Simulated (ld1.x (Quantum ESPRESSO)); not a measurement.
# Tungsten: generating and testing a TM potential, part 2 of 2

Do these settings give a usable potential? It is generated, then checked for transferability, scattering, ghosts and hardness.

ld1.x (Quantum ESPRESSO) 7.5; PBE, scalar-relativistic. Earlier steps stand in the parts before.

## (3) Configuration tests

Contents of W.test.in:

```
 &input
   title='W', zed=74., rel=1, dft='PBE', iswitch=2,
   config='[Xe] 4f14 5d4.5 6s1.5 6p0'
 /
 &test
   file_pseudo='W.UPF', nconf=8,
   configts(1)='5d4.5 6s1.5 6p0',
   configts(2)='5d4 6s2 6p0',
   configts(3)='5d4 6s1 6p0',
   configts(4)='5d4 6s0 6p0',
   configts(5)='5d4 6s0 6p1',
   configts(6)='5d4 6s1 6p1',
   configts(7)='5d3 6s2 6p0',
   configts(8)='5d4 6s0 6p2'
 /
```

Run with:

```console
ld1.x < W.test.in > W.test.out
```

W.test.out, the pseudopotential blocks, each with the warnings that came before it:

```text
     ---------------------- Testing the pseudopotential ----------------------

     W
     scalar relativistic calculation

     atomic number is 74.00   valence charge is  6.00
     dft =PBE   lsd =0 sic =0 latt =0  beta=0.20 tr2=1.0E-14
     mesh =1273 r(mesh) =  99.08072 xmin = -7.00 dx = 0.01250

     n l     nl             e AE (Ry)        e PS (Ry)    De AE-PS (Ry)
     3 2     5D   1( 4.50)       -0.28400       -0.28400        0.00000
     1 0     6S   1( 1.50)       -0.39787       -0.39787        0.00000
     2 1     6P   1( 0.00)       -0.09129       -0.09129       -0.00000

     eps = 1.2E-15  iter = 16

     Etot =  -32284.985079 Ry,  -16142.492540 Ha, -439259.599471 eV
     Etotps =   -59.202184 Ry,     -29.601092 Ha,    -805.486750 eV

     Ekin =      13.900743 Ry,       6.950372 Ha,     189.129248 eV
     Encl =     -37.752176 Ry,     -18.876088 Ha,    -513.644523 eV
     Ehrt =      13.693343 Ry,       6.846671 Ha,     186.307420 eV
     Ecxc =     -49.679668 Ry,     -24.839834 Ha,    -675.926319 eV
     (Ecc =     -44.183132 Ry,     -22.091566 Ha,    -601.142129 eV)
     Epseu=       0.635574 Ry,       0.317787 Ha,       8.647422 eV

     ---------------------- End of pseudopotential test ----------------------

     ---------------------- Testing the pseudopotential ----------------------

     W
     scalar relativistic calculation

     atomic number is 74.00   valence charge is  6.00
     dft =PBE   lsd =0 sic =0 latt =0  beta=0.20 tr2=1.0E-14
     mesh =1273 r(mesh) =  99.08072 xmin = -7.00 dx = 0.01250

     n l     nl             e AE (Ry)        e PS (Ry)    De AE-PS (Ry)
     3 2     5D   1( 4.00)       -0.32927       -0.33207        0.00279
     1 0     6S   1( 2.00)       -0.41988       -0.41862       -0.00125
     2 1     6P   1( 0.00)       -0.10005       -0.09891       -0.00114

     eps = 4.8E-16  iter = 10

     Etot =  -32285.036163 Ry,  -16142.518081 Ha, -439260.294495 eV
     Etotps =   -59.252460 Ry,     -29.626230 Ha,    -806.170787 eV
     dEtot_ae =      -0.051083 Ry
     dEtot_ps =      -0.050276 Ry,   Delta E=      -0.000808 Ry

     Ekin =      13.037774 Ry,       6.518887 Ha,     177.387946 eV
     Encl =     -37.090893 Ry,     -18.545447 Ha,    -504.647312 eV
     Ehrt =      13.457385 Ry,       6.728693 Ha,     183.097052 eV
     Ecxc =     -49.541532 Ry,     -24.770766 Ha,    -674.046881 eV
     (Ecc =     -44.183132 Ry,     -22.091566 Ha,    -601.142129 eV)
     Epseu=       0.884807 Ry,       0.442403 Ha,      12.038410 eV

     ---------------------- End of pseudopotential test ----------------------

     Warning: n=2, l=1 expected 0 nodes, found 1
     ---------------------- Testing the pseudopotential ----------------------

     W
     scalar relativistic calculation

     atomic number is 74.00   valence charge is  6.00
     dft =PBE   lsd =0 sic =0 latt =0  beta=0.20 tr2=1.0E-14
     mesh =1273 r(mesh) =  99.08072 xmin = -7.00 dx = 0.01250

     n l     nl             e AE (Ry)        e PS (Ry)    De AE-PS (Ry)
     3 2     5D   1( 4.00)       -0.86192       -0.86388        0.00195
     1 0     6S   1( 1.00)       -0.89530       -0.89558        0.00029
     2 1     6P   1( 0.00)       -0.50053       -0.50053        0.00000

     eps = 1.4E-15  iter =  8

     Etot =  -32284.383265 Ry,  -16142.191633 Ha, -439251.411371 eV
     Etotps =   -58.599905 Ry,     -29.299952 Ha,    -797.292318 eV
     dEtot_ae =       0.601814 Ry
     dEtot_ps =       0.602280 Ry,   Delta E=      -0.000465 Ry

     Ekin =      13.517023 Ry,       6.758511 Ha,     183.908462 eV
     Encl =     -33.932039 Ry,     -16.966019 Ha,    -461.668908 eV
     Ehrt =      10.487800 Ry,       5.243900 Ha,     142.693791 eV
     Ecxc =     -49.203690 Ry,     -24.601845 Ha,    -669.450301 eV
     (Ecc =     -44.183132 Ry,     -22.091566 Ha,    -601.142129 eV)
     Epseu=       0.531001 Ry,       0.265501 Ha,       7.224639 eV

     ---------------------- End of pseudopotential test ----------------------

     ---------------------- Testing the pseudopotential ----------------------

     W
     scalar relativistic calculation

     atomic number is 74.00   valence charge is  6.00
     dft =PBE   lsd =0 sic =0 latt =0  beta=0.20 tr2=1.0E-14
     mesh =1273 r(mesh) =  99.08072 xmin = -7.00 dx = 0.01250

     n l     nl             e AE (Ry)        e PS (Ry)    De AE-PS (Ry)
     3 2     5D   1( 4.00)       -1.46122       -1.46374        0.00252
     1 0     6S   1( 0.00)       -1.41739       -1.42084        0.00345
     2 1     6P   1( 0.00)       -0.95514       -0.95514        0.00000

     eps = 1.4E-15  iter =  7

     Etot =  -32283.230847 Ry,  -16141.615423 Ha, -439235.731921 eV
     Etotps =   -57.445408 Ry,     -28.722704 Ha,    -781.584596 eV
     dEtot_ae =       1.754233 Ry
     dEtot_ps =       1.756776 Ry,   Delta E=      -0.002543 Ry

     Ekin =      13.949409 Ry,       6.974705 Ha,     189.791380 eV
     Encl =     -30.268224 Ry,     -15.134112 Ha,    -411.820165 eV
     Ehrt =       7.704364 Ry,       3.852182 Ha,     104.823217 eV
     Ecxc =     -48.830958 Ry,     -24.415479 Ha,    -664.379027 eV
     (Ecc =     -44.183132 Ry,     -22.091566 Ha,    -601.142129 eV)

     ---------------------- End of pseudopotential test ----------------------

     BEWARE! Errors in PS-KS equations
     Warning: n=1, l=0 expected 0 nodes, found 1
     Warning: n=3, l=2 expected 0 nodes, found 1
     ---------------------- Testing the pseudopotential ----------------------

     W
     scalar relativistic calculation

     atomic number is 74.00   valence charge is  6.00
     dft =PBE   lsd =0 sic =0 latt =0  beta=0.20 tr2=1.0E-14
     mesh =1273 r(mesh) =  99.08072 xmin = -7.00 dx = 0.01250

     n l     nl             e AE (Ry)        e PS (Ry)    De AE-PS (Ry)
     3 2     5D   1( 4.00)       -0.95514       -1.46374        0.50861  !
     1 0     6S   1( 0.00)       -0.96177       -1.25031        0.28853  !
     2 1     6P   1( 1.00)       -0.55469       -0.68371        0.12902  !

     eps = 1.0E-15  iter = 24

     Etot =  -32283.982473 Ry,  -16141.991236 Ha, -439245.958312 eV
     Etotps =   -58.129120 Ry,     -29.064560 Ha,    -790.886962 eV
     dEtot_ae =       1.002607 Ry
     dEtot_ps =       1.073065 Ry,   Delta E=      -0.070458 Ry

     Ekin =      13.265698 Ry,       6.632849 Ha,     180.489013 eV
     Encl =     -30.268224 Ry,     -15.134112 Ha,    -411.820165 eV
     Ehrt =       7.704364 Ry,       3.852182 Ha,     104.823216 eV
     Ecxc =     -48.830958 Ry,     -24.415479 Ha,    -664.379027 eV
     (Ecc =     -44.183132 Ry,     -22.091566 Ha,    -601.142129 eV)

     ---------------------- End of pseudopotential test ----------------------

     BEWARE! Errors in PS-KS equations
     ---------------------- Testing the pseudopotential ----------------------

     W
     scalar relativistic calculation

     atomic number is 74.00   valence charge is  6.00
     dft =PBE   lsd =0 sic =0 latt =0  beta=0.20 tr2=1.0E-14
     mesh =1273 r(mesh) =  99.08072 xmin = -7.00 dx = 0.01250

     n l     nl             e AE (Ry)        e PS (Ry)    De AE-PS (Ry)
     3 2     5D   1( 4.00)       -0.43350       -0.86388        0.43038  !
     1 0     6S   1( 1.00)       -0.49664       -0.89558        0.39895  !
     2 1     6P   1( 1.00)       -0.15553       -0.16461        0.00909  !

     eps = 3.2E-15  iter = 28

     Etot =  -32284.705785 Ry,  -16142.352892 Ha, -439255.799470 eV
     Etotps =   -58.764516 Ry,     -29.382258 Ha,    -799.531978 eV
     dEtot_ae =       0.279295 Ry
     dEtot_ps =       0.437668 Ry,   Delta E=      -0.158373 Ry

     Ekin =      13.352410 Ry,       6.676205 Ha,     181.668794 eV
     Encl =     -33.932038 Ry,     -16.966019 Ha,    -461.668896 eV
     Ehrt =      10.487800 Ry,       5.243900 Ha,     142.693785 eV
     Ecxc =     -49.203689 Ry,     -24.601845 Ha,    -669.450299 eV
     (Ecc =     -44.183132 Ry,     -22.091566 Ha,    -601.142129 eV)
     Epseu=       0.531001 Ry,       0.265501 Ha,       7.224637 eV

     ---------------------- End of pseudopotential test ----------------------

     ---------------------- Testing the pseudopotential ----------------------

     W
     scalar relativistic calculation

     atomic number is 74.00   valence charge is  6.00
     dft =PBE   lsd =0 sic =0 latt =0  beta=0.20 tr2=1.0E-14
     mesh =1273 r(mesh) =  99.08072 xmin = -7.00 dx = 0.01250

     n l     nl             e AE (Ry)        e PS (Ry)    De AE-PS (Ry)
     3 2     5D   1( 3.00)       -0.99174       -1.00633        0.01459  !
     1 0     6S   1( 2.00)       -0.96542       -0.96400       -0.00143
     2 1     6P   1( 0.00)       -0.54328       -0.54328        0.00000

     eps = 2.0E-15  iter =  9

     Etot =  -32284.387175 Ry,  -16142.193588 Ha, -439251.464568 eV
     Etotps =   -58.595821 Ry,     -29.297910 Ha,    -797.236752 eV
     dEtot_ae =       0.597904 Ry
     dEtot_ps =       0.606364 Ry,   Delta E=      -0.008459 Ry

     Ekin =      11.301908 Ry,       5.650954 Ha,     153.770297 eV
     Encl =     -32.133739 Ry,     -16.066869 Ha,    -437.201785 eV
     Ehrt =       9.896949 Ry,       4.948474 Ha,     134.654849 eV
     Ecxc =     -48.815339 Ry,     -24.407669 Ha,    -664.166520 eV
     (Ecc =     -44.183132 Ry,     -22.091566 Ha,    -601.142129 eV)
     Epseu=       1.154400 Ry,       0.577200 Ha,      15.706407 eV

     ---------------------- End of pseudopotential test ----------------------

     BEWARE! Errors in PS-KS equations
     ---------------------- Testing the pseudopotential ----------------------

     W
     scalar relativistic calculation

     atomic number is 74.00   valence charge is  6.00
     dft =PBE   lsd =0 sic =0 latt =0  beta=0.20 tr2=1.0E-14
     mesh =1273 r(mesh) =  99.08072 xmin = -7.00 dx = 0.01250

     n l     nl             e AE (Ry)        e PS (Ry)    De AE-PS (Ry)
     3 2     5D   1( 4.00)       -0.52503       -1.46374        0.93872  !
     1 0     6S   1( 0.00)       -0.56044       -0.56044        0.00000
     2 1     6P   1( 2.00)       -0.20156       -0.20156        0.00000

     eps = 9.3E-15  iter = 35

     Etot =  -32284.355605 Ry,  -16142.177802 Ha, -439251.035033 eV
     Etotps =   -57.848531 Ry,     -28.924265 Ha,    -787.069358 eV
     dEtot_ae =       0.629475 Ry
     dEtot_ps =       1.353653 Ry,   Delta E=      -0.724179 Ry

     Ekin =      13.546285 Ry,       6.773143 Ha,     184.306598 eV
     Encl =     -30.268222 Ry,     -15.134111 Ha,    -411.820144 eV
     Ehrt =       7.704364 Ry,       3.852182 Ha,     104.823210 eV
     Ecxc =     -48.830957 Ry,     -24.415479 Ha,    -664.379022 eV
     (Ecc =     -44.183132 Ry,     -22.091566 Ha,    -601.142129 eV)

     ---------------------- End of pseudopotential test ----------------------
```

3 tests gave no usable energy difference (5d4 6s0 6p1; 5d4 6s1 6p1; 5d4 6s0 6p2).

The tests as a table, with energies relative to 5d4.5 6s1.5 6p0. A star marks tests that logged a warning. The frozen-core shift comes from a second all-electron run, not shown, with the core orbitals held at their reference shape; it is that run's ΔE less the relaxed one.

| valence configuration | charge | ΔE all-electron (eV) | error AE − PS (meV) | frozen-core shift (meV) |
| --- | --- | --- | --- | --- |
| 5d4 6s2 6p0 | 0 | -0.695 | -11 | +3.9 |
| 5d4 6s1 6p0 * | +1 | 8.188 | -6.3 | +7.9 |
| 5d4 6s0 6p0 | +2 | 23.868 | -35 | +29 |
| 5d3 6s2 6p0 | +1 | 8.135 | -115 | +79 |

## (4) Does it scatter like the atom?

Taken from the files of the generation run. The phase is arctan(r·u′/u) with u = r·R, unwrapped, with energies in Ry. A pole is an energy at which the radial function vanishes at the test radius. The pseudo phase is shifted by a multiple of π to meet the all-electron one at the reference energy. Levels narrower than the energy grid can be missing from the poles. The last column is the largest difference on the grid between −1 and +1 Ry.

```tsv
channel	radius (bohr)	reference (Ry)	poles AE	poles PS	window around the reference with phases within 0.05 rad (Ry)	largest difference near zero (rad)
s	3.01	-0.40	1.10	1.06	below 2.3	0.006
p	3.01	-0.09	2.41	-0.37, 2.53	-0.3 to 0.3	3.114
d	3.01	-0.28	0.07, 4.74	0.07, 4.71	the whole range	0.000
```

Phases (rad) along the scan:

| E (Ry) | p AE | p PS | d AE | d PS |
| --- | --- | --- | --- | --- |
| -2.00 | 1.324 | 4.447 | 1.325 | 1.325 |
| -1.52 | 1.278 | 4.401 | 1.278 | 1.278 |
| -1.04 | 1.206 | 4.325 | 1.178 | 1.178 |
| -0.56 | 1.065 | 4.165 | 0.677 | 0.677 |
| -0.08 | 0.690 | 0.691 | -1.446 | -1.446 |
| 0.40 | -0.426 | -0.366 | -1.711 | -1.711 |
| 0.88 | -1.161 | -1.117 | -1.851 | -1.851 |
| 1.36 | -1.391 | -1.363 | -2.054 | -2.054 |
| 1.84 | -1.496 | -1.476 | -2.628 | -2.630 |
| 2.32 | -1.560 | -1.546 | -3.877 | -3.881 |
| 2.80 | -1.610 | -1.599 | -4.365 | -4.368 |
| 3.28 | -1.655 | -1.650 | -4.532 | -4.534 |
| 3.76 | -1.704 | -1.710 | -4.617 | -4.619 |
| 4.24 | -1.770 | -1.804 | -4.670 | -4.673 |
| 4.72 | -1.882 | -2.034 | -4.711 | -4.713 |

## (5) Cutoff and ghost test in a Bessel basis

This step uses the generator's waves and projectors in a separate script. Basis: spherical Bessel functions vanishing at 20 bohr, q² up to the cutoff; potential fixed at the reference.

All-electron valence levels (Ry): 6s -0.3979, 6p -0.0913, 5d -0.2840. The lowest levels of each channel (Ry) by cutoff; the last column sums, over occupied levels, occupation times the distance from the level at 400 Ry. A positive value at high cutoff is not a bound level.

| cutoff (Ry) | s #1 | s #2 | p #1 | p #2 | d #1 | f #1 | Σ f·Δε (mRy) |
| --- | --- | --- | --- | --- | --- | --- | --- |
| 8 | -1.7087 | -0.3930 | -0.0912 | 0.0502 | -0.0511 | 0.1082 | 1055.3 |
| 12 | -2.7506 | -0.3965 | -0.0913 | 0.0501 | -0.1636 | 0.1082 | 543.9 |
| 18 | -3.1646 | -0.3977 | -0.3061 | -0.0911 | -0.2556 | 0.1082 | 127.8 |
| 25 | -3.2063 | -0.3978 | -0.3747 | -0.0912 | -0.2791 | 0.1082 | 22.0 |
| 30 | -3.2079 | -0.3978 | -0.3797 | -0.0912 | -0.2832 | 0.1082 | 3.6 |
| 35 | -3.2080 | -0.3979 | -0.3810 | -0.0912 | -0.2839 | 0.1082 | 0.4 |
| 45 | -3.2086 | -0.3979 | -0.3813 | -0.0913 | -0.2839 | 0.1082 | 0.2 |
| 400 | -3.2089 | -0.3979 | -0.3819 | -0.0913 | -0.2840 | 0.1082 | 0.0 |

The sum stays within 10 mRy from 30 Ry and within 1 mRy from 35 Ry. The sum leaves out empty levels, which can need more. Ghost test: ghost states, bound below the all-electron valence or empty levels of the same l: s at -43.7 eV, p at -5.2 eV.

## (6) Outcome

The summary covers parts 1 to 2.

| quantity | value |
| --- | --- |
| cutoffs for 10 and 1 mRy, occupied levels | 30 Ry and 35 Ry |
| bound ghosts | s at -43.66 eV, p at -5.20 eV |
| largest test error (AE − PS) | -115 meV, for 5d3 6s2 6p0 (3 tests unsolved) |
| largest phase difference near zero energy, channels read | 3.114 rad |

It has a bound ghost (s, p), a state that the atom doesn't have, and that rules the file out. By total energies transferability is poor: the largest error is 115 meV on 8.1 eV, for 5d3 6s2 6p0. Freezing the core accounts for most of it. Of the tests 3 gave no usable energy difference, which is a warning in itself. The potential is soft on the atom at that tolerance: the looser tolerance needs 30 Ry. The slowest occupied level is 5d: taken alone it needs 30 Ry to come within 1 mRy, against 15 Ry for 6s. Of the channels read, p scatters worst near zero energy, by up to 3.11 rad. A step near π is an extra or missing state, not a misfit of shape. The pseudo curves have a pole with no partner nearby in the atom's: p at -0.37 Ry. All of this concerns the isolated atom, not yet a solid.

Time and hardware: the run behind this took 3.4 s of wall time on one thread of Arm Neoverse V1. The machine was shared, so the time is rough.
